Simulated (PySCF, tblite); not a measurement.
# C₄H₉NO₂: geometry, infrared bands, NMR shifts, spin-spin couplings, electronic excitations and core binding energies, part 2 of 3

tblite 0.8.0 and PySCF 2.14.0. Atoms count from 0. The steps go on from the part before.

## 6. J couplings: B3LYP/pcJ-1

Job settings and geometry (Å):

```
{"job": {"kind": "j", "xc": "B3LYP", "basis": "pcJ-1"}, "charge": 0, "multiplicity": 1}
C     -0.838349    -0.631550    -1.075235
C     -0.034106     0.026217     0.040138
C      1.101156     0.877153    -0.517010
C      0.459706    -0.983837     1.057373
N     -0.995073     1.002781     0.736535
O     -1.219052     0.847472     1.912455
O     -1.469234     1.874103     0.044830
H     -0.186002    -1.310836    -1.642672
H     -1.673161    -1.219749    -0.665677
H     -1.241869     0.126810    -1.759147
H      0.711232     1.642700    -1.200721
H      1.655607     1.374492     0.292841
H      1.802115     0.232987    -1.067160
H      1.146122    -1.682481     0.556673
H     -0.370965    -1.558026     1.488588
H      0.997421    -0.493986     1.879987
```

Method: B3LYP/pcJ-1 indirect spin-spin coupling, non-relativistic, gas phase.

The log of the run:

```text
coarse grid: 13160 points
cycle   1  E = -362.6294351700  dE =  1.059e+00  |g| = 1.238e+00  |ddm| = 3.177e+00
cycle   2  E = -362.0079995485  dE =  6.214e-01  |g| = 2.362e+00  |ddm| = 1.984e+00
cycle   3  E = -362.8956476514  dE = -8.876e-01  |g| = 1.649e-01  |ddm| = 1.341e+00
cycle   4  E = -362.8995676756  dE = -3.920e-03  |g| = 1.086e-01  |ddm| = 1.994e-01
cycle   5  E = -362.9019486101  dE = -2.381e-03  |g| = 3.931e-02  |ddm| = 9.685e-02
cycle   6  E = -362.9021930505  dE = -2.444e-04  |g| = 1.503e-02  |ddm| = 3.258e-02
cycle   7  E = -362.9022331716  dE = -4.012e-05  |g| = 3.247e-03  |ddm| = 1.137e-02
cycle   8  E = -362.9022352626  dE = -2.091e-06  |g| = 4.847e-04  |ddm| = 2.973e-03
final grid: 126592 points
cycle   9  E = -362.9794233006  dE = -1.567e-04  |g| = 7.983e-03  |ddm| = 2.634e-02
cycle  10  E = -362.9794065729  dE =  1.673e-05  |g| = 1.200e-02  |ddm| = 1.331e-02
cycle  11  E = -362.9794348580  dE = -2.829e-05  |g| = 2.040e-03  |ddm| = 8.942e-03
cycle  12  E = -362.9794354207  dE = -5.627e-07  |g| = 9.090e-04  |ddm| = 1.519e-03
cycle  13  E = -362.9794355310  dE = -1.103e-07  |g| = 5.296e-04  |ddm| = 7.856e-04
cycle  14  E = -362.9794355822  dE = -5.122e-08  |g| = 6.556e-05  |ddm| = 3.553e-04
cycle  15  E = -362.9794355830  dE = -7.966e-10  |g| = 1.879e-05  |ddm| = 5.995e-05
converged SCF energy = -362.9794355830

Indirect spin-spin couplings (Hz)
  i      j    bonds     total        FC       PSO       DSO        SD
  0 C    1 C    1     38.034    38.691    -0.933     0.276         -
  0 C    2 C    2      1.168     1.331    -0.180     0.018         -
  0 C    3 C    2      1.884     2.078    -0.210     0.017         -
  0 C    4 N    2     -0.139    -0.312     0.146    -0.041     0.068
  0 C    5 O    3      0.270     0.126     0.102     0.041         -
  0 C    6 O    3     -0.894    -1.062     0.173    -0.005         -
  0 C    7 H    1    134.078   132.318     1.012     0.748         -
  0 C    8 H    1    134.747   133.036     0.940     0.771         -
  0 C    9 H    1    140.207   138.656     0.761     0.790         -
  0 C   10 H    3      2.655     2.672    -0.090     0.073         -
  0 C   11 H    3      9.549     9.588     0.392    -0.431         -
  0 C   12 H    3      2.221     2.228    -0.048     0.041         -
  0 C   13 H    3      1.494     1.508    -0.054     0.040         -
  0 C   14 H    3      2.813     2.827    -0.081     0.068         -
  0 C   15 H    3      8.969     9.004     0.395    -0.429         -
  1 C    2 C    1     38.067    38.725    -0.933     0.276         -
  1 C    3 C    1     41.538    42.390    -1.130     0.277         -
  1 C    4 N    1     -6.479    -6.423     0.846    -0.174    -0.729
  1 C    5 O    2     -1.088    -2.755     1.655     0.013         -
  1 C    6 O    2     -0.942    -2.661     1.711     0.008         -
  1 C    7 H    2     -1.090    -1.152    -0.030     0.092         -
  1 C    8 H    2     -4.034    -3.936    -0.164     0.067         -
  1 C    9 H    2     -5.171    -5.181    -0.070     0.080         -
  1 C   10 H    2     -5.163    -5.173    -0.069     0.080         -
  1 C   11 H    2     -4.043    -3.945    -0.164     0.067         -
  1 C   12 H    2     -1.085    -1.147    -0.030     0.093         -
  1 C   13 H    2      0.549     0.495    -0.047     0.101         -
  1 C   14 H    2     -5.249    -5.215    -0.097     0.063         -
  1 C   15 H    2     -5.250    -5.213    -0.100     0.063         -
  2 C    3 C    2      1.896     2.090    -0.211     0.017         -
  2 C    4 N    2     -0.131    -0.302     0.145    -0.041     0.067
  2 C    5 O    3      0.268     0.126     0.100     0.042         -
  2 C    6 O    3     -0.898    -1.069     0.176    -0.005         -
  2 C    7 H    3      2.243     2.250    -0.049     0.042         -
  2 C    8 H    3      9.556     9.595     0.392    -0.431         -
  2 C    9 H    3      2.633     2.650    -0.089     0.072         -
  2 C   10 H    1    140.273   138.722     0.760     0.790         -
  2 C   11 H    1    134.722   133.010     0.941     0.771         -
  2 C   12 H    1    134.011   132.250     1.013     0.748         -
  2 C   13 H    3      1.479     1.493    -0.054     0.040         -
  2 C   14 H    3      8.968     9.003     0.395    -0.429         -
  2 C   15 H    3      2.837     2.851    -0.083     0.069         -
  3 C    4 N    2     -0.170    -0.298     0.137    -0.033     0.025
  3 C    5 O    3     -2.089    -2.218     0.150    -0.022         -
  3 C    6 O    3      0.287     0.163     0.062     0.062         -
  3 C    7 H    3      1.231     1.247    -0.045     0.029         -
  3 C    8 H    3      2.941     2.955    -0.087     0.073         -
  3 C    9 H    3      8.848     8.884     0.391    -0.426         -
  3 C   10 H    3      8.860     8.896     0.391    -0.426         -
  3 C   11 H    3      2.925     2.939    -0.087     0.073         -
  3 C   12 H    3      1.249     1.266    -0.047     0.030         -
  3 C   13 H    1    130.294   128.439     1.095     0.760         -
  3 C   14 H    1    138.757   137.103     0.855     0.799         -
  3 C   15 H    1    138.713   137.057     0.857     0.799         -
  4 N    5 O    1    -45.245   -33.041   -11.830     0.065    -0.439
  4 N    6 O    1    -45.008   -32.999   -11.660     0.065    -0.414
  4 N    7 H    3     -6.487    -6.471    -0.115     0.110    -0.012
  4 N    8 H    3     -1.083    -1.066     0.064    -0.126     0.045
  4 N    9 H    3     -0.993    -1.114     0.194    -0.104     0.030
  4 N   10 H    3     -0.966    -1.089     0.195    -0.102     0.030
  4 N   11 H    3     -1.098    -1.080     0.064    -0.127     0.045
  4 N   12 H    3     -6.484    -6.468    -0.114     0.110    -0.012
  4 N   13 H    3     -6.491    -6.503    -0.090     0.114    -0.013
  4 N   14 H    3     -0.707    -0.834     0.178    -0.080     0.029
  4 N   15 H    3     -0.705    -0.830     0.176    -0.080     0.029
  5 O    7 H    4     -0.196    -0.224    -0.205     0.233         -
  5 O    9 H    4      0.290     0.110    -0.042     0.223         -
  5 O   10 H    4      0.294     0.109    -0.040     0.224         -
  5 O   12 H    4     -0.198    -0.227    -0.205     0.233         -
  5 O   13 H    4     -1.037    -1.061    -0.184     0.208         -
  5 O   14 H    4     -0.428    -0.483     0.199    -0.144         -
  5 O   15 H    4     -0.418    -0.471     0.195    -0.142         -
  6 O    7 H    4     -0.295    -0.330    -0.163     0.197         -
  6 O    9 H    4     -0.232    -0.239     0.206    -0.199         -
  6 O   10 H    4     -0.228    -0.238     0.209    -0.199         -
  6 O   12 H    4     -0.297    -0.332    -0.162     0.197         -
  6 O   13 H    4     -0.273    -0.343    -0.178     0.248         -
  6 O   14 H    4      0.248     0.039    -0.016     0.224         -
  6 O   15 H    4      0.241     0.037    -0.018     0.223         -
  7 H    8 H    2    -14.563   -14.688     2.311    -2.186         -
  7 H    9 H    2    -14.286   -14.413     2.327    -2.200         -
  7 H   10 H    4     -0.356    -0.270     0.318    -0.405         -
  7 H   13 H    4      0.293     0.273    -1.280     1.300         -
  7 H   14 H    4     -0.321    -0.224     0.361    -0.458         -
  7 H   15 H    4      0.231     0.303     1.424    -1.496         -
  8 H    9 H    2    -13.223   -13.350     2.229    -2.103         -
  8 H   11 H    4      4.193     4.257     1.787    -1.852         -
  8 H   13 H    4     -0.321    -0.225     0.308    -0.403         -
  9 H   12 H    4     -0.355    -0.269     0.330    -0.417         -
  9 H   13 H    4      0.323     0.391     1.427    -1.496         -
  9 H   15 H    4      4.544     4.616     1.775    -1.847         -
 10 H   11 H    2    -13.228   -13.354     2.229    -2.103         -
 10 H   12 H    2    -14.273   -14.400     2.328    -2.201         -
 10 H   13 H    4      0.321     0.389     1.425    -1.494         -
 10 H   14 H    4      4.564     4.635     1.776    -1.848         -
 11 H   12 H    2    -14.575   -14.700     2.310    -2.185         -
 11 H   13 H    4     -0.320    -0.224     0.316    -0.411         -
 12 H   13 H    4      0.299     0.279    -1.285     1.306         -
 12 H   14 H    4      0.250     0.322     1.425    -1.497         -
 12 H   15 H    4     -0.322    -0.226     0.351    -0.448         -
 13 H   14 H    2    -14.188   -14.323     2.323    -2.188         -
 13 H   15 H    2    -14.180   -14.315     2.323    -2.189         -
 14 H   15 H    2    -14.117   -14.263     2.153    -2.007         -
```

It took 51 s on 1 thread of Intel Xeon 6975P-C, shared host; peak memory 1.1 GiB.

A choice of the couplings up to four bonds, sorted by the number of bonds, with means over like pairs; isotopes 13C, 1H, 15N, 17O:

```csv
pair,bonds,J (Hz),Fermi contact (Hz)
C0–H7,1,136.2,134.5
N4–O5,1,-45.1,-33.0
C0–C1,1,39.2,39.9
C1–N4,1,-6.5,-6.4
H7–H8,2,-14.1,-14.2
C1–H7,2,-3.4,-3.4
C0–C2,2,1.6,1.8
C1–O5,2,-1.0,-2.7
C0–H10,3,4.5,4.5
N4–H7,3,-2.8,-2.8
```

The spin-dipole term was solved for some atoms only; pairs without it lack that part.

The response was solved for the nuclei of C, H, N alone, so couplings that need other nuclei can be missing.

Quadrupole couplings from the field gradients of the same density:

```
atom  isotope  eQq/h (MHz)     η
  O5      17O         14.3  0.45
  O6      17O         13.9  0.52
  N4      14N       -1.768  0.35
```

Joined with the shifts from before (PBE0/pcSseg-1, unscaled), the couplings predict the line list below for 400 MHz.

¹H NMR δ 1.48 (s, 9H).

## 7. Excited states and response: B3LYP/def2-SVPD

Same as in step 6 but for these lines:

```diff
@@ -1,2 +1,2 @@
-{"job": {"kind": "j", "xc": "B3LYP", "basis": "pcJ-1"}, "charge": 0, "multiplicity": 1}
+{"job": {"kind": "uv", "xc": "B3LYP", "basis": "def2-SVPD", "ip": true}, "charge": 0, "multiplicity": 1}
 C     -0.838349    -0.631550    -1.075235
```

Level: TDDFT B3LYP/def2-SVPD, vertical, gas phase, core orbitals frozen in the response.

The log of the run:

```text
coarse grid: 13160 points
cycle   1  E = -362.3831154934  dE =  1.043e+00  |g| = 1.181e+00  |ddm| = 7.776e+00
cycle   2  E = -361.7806858820  dE =  6.024e-01  |g| = 2.236e+00  |ddm| = 4.172e+00
cycle   3  E = -362.6407386834  dE = -8.601e-01  |g| = 1.497e-01  |ddm| = 2.836e+00
cycle   4  E = -362.6441536907  dE = -3.415e-03  |g| = 1.024e-01  |ddm| = 4.379e-01
cycle   5  E = -362.6460545605  dE = -1.901e-03  |g| = 5.327e-02  |ddm| = 1.992e-01
cycle   6  E = -362.6465910293  dE = -5.365e-04  |g| = 1.048e-02  |ddm| = 5.466e-02
cycle   7  E = -362.6466124106  dE = -2.138e-05  |g| = 2.705e-03  |ddm| = 1.840e-02
cycle   8  E = -362.6466139658  dE = -1.555e-06  |g| = 4.765e-04  |ddm| = 5.522e-03
final grid: 126592 points
cycle   9  E = -362.7212512812  dE = -4.543e-05  |g| = 6.446e-03  |ddm| = 2.497e-01
cycle  10  E = -362.7212379664  dE =  1.331e-05  |g| = 1.035e-02  |ddm| = 3.096e-02
cycle  11  E = -362.7212605578  dE = -2.259e-05  |g| = 1.526e-03  |ddm| = 1.516e-02
cycle  12  E = -362.7212609936  dE = -4.358e-07  |g| = 2.612e-04  |ddm| = 2.135e-03
cycle  13  E = -362.7212609958  dE = -2.193e-09  |g| = 2.491e-04  |ddm| = 8.134e-04
cycle  14  E = -362.7212610071  dE = -1.134e-08  |g| = 7.129e-05  |ddm| = 2.972e-04
cycle  15  E = -362.7212610081  dE = -9.959e-10  |g| = 1.615e-05  |ddm| = 1.345e-04
converged SCF energy = -362.7212610081

Static polarisability (au): isotropic 66.494, principal 60.059 68.132 71.292

Singlet excitations
state   eV       nm        f      main configurations
  1   4.3167    287.2   0.00005   H->L 0.99
  2   4.5824    270.6   0.00010   H-1->L 0.99
  3   6.8828    180.1   0.00419   H-3->L 0.97
  4   6.8899    180.0   0.04890   H-4->L 0.49, H-2->L 0.45
  5   7.1501    173.4   0.09497   H-4->L 0.49, H-2->L 0.45
  6   7.5833    163.5   0.00205   H-5->L 0.99
  7   7.7228    160.5   0.00764   H->L+1 0.97
  8   7.8612    157.7   0.00117   H-1->L+1 0.98
  9   8.2373    150.5   0.00014   H-7->L 0.97
 10   8.2740    149.8   0.03128   H-6->L 0.97

Triplet excitations (Tamm-Dancoff, eV): 3.7757 3.8062 4.0498 6.7659
Vertical ionisation energy (delta-SCF) = 10.8398 eV
Vertical electron affinity (delta-SCF) = -0.3720 eV
```

Wall time 3.3 min (1 thread of Intel Xeon 6975P-C, shared host); peak memory 1.1 GiB.

The orbitals next to the gap, with their largest atomic shares:

| orbital | eV | atoms |
| --- | --- | --- |
| HOMO−3 | -10.04 | C3 23 %, C1 20 %, C2 13 % |
| HOMO−2 | -8.92 | O6 44 %, O5 40 %, N4 12 % |
| HOMO−1 | -8.48 | O6 38 %, O5 27 %, N4 14 % |
| HOMO | -8.34 | O5 48 %, O6 38 %, N4 4 % |
| LUMO | -2.06 | N4 38 %, O5 29 %, O6 27 % |
| LUMO+1 | 0.16 | C0 14 %, C2 14 %, C3 13 % |
| LUMO+2 | 1.17 | C0 13 %, H8 13 %, C2 13 % |

With each of the 10 states as a Gaussian band of 0.4 eV half-width at 1/e, the curve within the window shown has maxima at 176 nm (ε 5,500), 151 nm (ε 1,300) L/(mol cm). Beyond the last state computed it falls off for lack of states. The curve at chosen wavelengths:

```
 nm  ε (L/mol/cm)
145           730
153          1274
160          1045
168          3301
175          5461
183          3731
190          1372
198           234
205            31
213             2
220             0
228             0
235             0
243             1
250             2
258             3
265             5
273             5
280             5
288             5
295             4
303             2
310             2
318             1
325             1
333             0
```

Further results of this job:

| property | computed |
| --- | --- |
| dipole moment (D) | 3.85 |
| polarisability (Å³) | 9.85 |
| HOMO–LUMO gap (eV) | 6.28 |
| −ε(HOMO) (eV) | 8.34 |

(Continued in part 3 of 3.)
